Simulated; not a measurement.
**C2H7BO (SMILES CCBO) at r2SCAN0/def2-SVP**

Aim: the electronic atomisation energy of C2H7BO at r2SCAN0/def2-SVP, from 5 runs. 

The results are computed with an electronic-structure code.

62 further runs of the same task are left out: 62 set aside as unsound or not needed.

### Step 1. The structure to begin with

C2H7BO has 11 atoms, charge 0, and is taken as a singlet. SMILES: `CCBO`. Geometry: relaxed at PBE0-D4/def2-TZVP. This is one conformer, not always the lowest.

Bond lengths: C1–C2 1.528 Å, C2–B3 1.569 Å, B3–O4 1.355 Å, C1–H5 1.093 Å, C1–H6 1.092 Å, C1–H7 1.093 Å, C2–H8 1.098 Å, C2–H9 1.101 Å, B3–H10 1.202 Å, O4–H11 0.962 Å. Some angles: C1–C2–B3 114.3°, C2–B3–O4 123.5°, C1–C2–H8 110.4°, C1–C2–H9 108.7°, B3–C2–H8 111.8°, B3–C2–H9 105.8°, C2–C1–H5 111.4°, C2–C1–H6 111.9°, C2–C1–H7 111.0°, C2–B3–H10 121.4°.

### Step 2. The energy at r2SCAN0/def2-SVP

job.yaml

```yaml
crystal:
  periodic: [false, false, false]
  atoms:
    - symbol: C
      position_ang: [-0.556200, 1.314000, 0.194100]
    - symbol: C
      position_ang: [-0.148100, -0.126400, 0.498700]
    - symbol: B
      position_ang: [0.844200, -0.749700, -0.545000]
    - symbol: O
      position_ang: [0.775200, -2.034600, -0.968200]
    - symbol: H
      position_ang: [-1.123600, 1.378600, -0.737900]
    - symbol: H
      position_ang: [-1.178100, 1.737200, 0.986300]
    - symbol: H
      position_ang: [0.322300, 1.954000, 0.082400]
    - symbol: H
      position_ang: [-1.037300, -0.754700, 0.640300]
    - symbol: H
      position_ang: [0.380300, -0.147700, 1.464300]
    - symbol: H
      position_ang: [1.748300, -0.108300, -1.010000]
    - symbol: H
      position_ang: [0.038500, -2.519500, -0.584400]
basis:
  gaussian:
    orbitals: def2-SVP
hamiltonian:
  xc: {name: r2SCAN0}
accuracy: high
output: {orbitals: {seedname: orbitals}}
```

Started as:

```bash
$ dft run job.yaml --threads 1 --pin off --max-ram 3480MiB --events-out events.jsonl --progress --plain --runs-dir runs
```

Standard output:

```text
Warning: RAYON_NUM_THREADS=1 ignored (pool sized by the plan → 1); use --threads N
Functional definition: r2SCAN0
  name "r2SCAN0"
  parameter a = 0.25
  parameter k0 = 0.174
  parameter k1 = 0.065
  parameter a1 = 4.9479
  exchange = (1 - a)*r2scan_x(k0 = k0, k1 = k1, a1 = a1) + a*exact_x
  correlation = r2scan_c
2238 factors; integrals over basis functions are off by at most 7.9e-9 eV
mean field evaluation 1: about -4899.4360 eV, gradient 5.4e1 eV
mean field evaluation 2: about -4898.1087 eV, gradient 6.1e1 eV
mean field evaluation 4: about -4905.8589 eV, gradient 2.1e0 eV
mean field evaluation 8: about -4905.8709 eV, gradient 7.2e-2 eV
mean field evaluation 16: about -4905.8709 eV, gradient 6.8e-6 eV
mean field -4905.87093636 eV, -180.2874315926 hartree, gradient 3.4e-8 eV, S^2 0.000000; 0 other end points of the search recorded, 0 dependent functions left out
reference -4905.87093698 eV, -180.2874316152 hartree; 16, 16 occupied and 75, 75 virtual orbitals, 2238 factors
Total energy: -4905.87093698 eV, -180.2874316152 hartree
```

Wall time 13 s (1 thread of Arm Neoverse V1, shared host); peak memory 0.35 GiB.

### Step 3. The B atom

in.yaml

```yaml
crystal:
  periodic: [false, false, false]
  atoms:
    - symbol: B
      position_ang: [0.000000, 0.000000, 0.000000]
basis:
  gaussian:
    orbitals: def2-SVP
magnetization:
  spin_polarized: true
  initial_magnetization: 1
hamiltonian:
  xc: {name: r2SCAN0}
accuracy: high
```

Run the same way, it converges to -24.60878 Eh (log not shown).

### Step 4. The C atom at the same level

molecule.yaml

```yaml
crystal:
  periodic: [false, false, false]
  atoms:
    - {symbol: C, position_ang: [0.000000, 0.000000, 0.000000]}
basis:
  gaussian:
    orbitals: def2-SVP
magnetization:
  spin_polarized: true
  initial_magnetization: 2
hamiltonian:
  xc: {name: r2SCAN0}
accuracy: high
```

Run the same way, it converges to -37.78832 Eh (log not shown).

### Step 5. The H atom, same level

molecule.yaml

```yaml
crystal:
  periodic: [false, false, false]
  atoms:
    - symbol: H
      position_ang: [0.000000, 0.000000, 0.000000]
basis:
  gaussian:
    orbitals: def2-SVP
magnetization:
  spin_polarized: true
  initial_magnetization: 1
hamiltonian:
  xc: {name: r2SCAN0}
accuracy: high
```

Run the same way, it converges to -0.49923 Eh (log not shown).

### Step 6. The O atom at the same level

run.yaml

```yaml
crystal:
  periodic: [false, false, false]
  atoms:
    - {symbol: O, position_ang: [0.000000, 0.000000, 0.000000]}
basis:
  gaussian:
    orbitals: def2-SVP
magnetization:
  spin_polarized: true
  initial_magnetization: 2
hamiltonian:
  xc: {name: r2SCAN0}
accuracy: high
```

Run the same way, it converges to -74.96183 Eh (log not shown).

### Step 7. Outcome

Level: r2SCAN0/def2-SVP.

```
                     quantity          value
       molecule: total energy  -180.28743 Eh
        molecule: HOMO energy       -8.40 eV
        molecule: LUMO energy        0.60 eV
      molecule: HOMO–LUMO gap        9.00 eV
         B atom: total energy   -24.60878 Eh
                 B atom: ⟨S²⟩          0.754
         C atom: total energy   -37.78832 Eh
                 C atom: ⟨S²⟩          2.005
         H atom: total energy    -0.49923 Eh
                 H atom: ⟨S²⟩          0.750
         O atom: total energy   -74.96183 Eh
                 O atom: ⟨S²⟩          2.004
electronic atomisation energy      44.779 eV
```

Taking the molecule apart into free atoms costs 44.78 eV (1033 kcal/mol), before zero-point energy and without spin-orbit coupling.
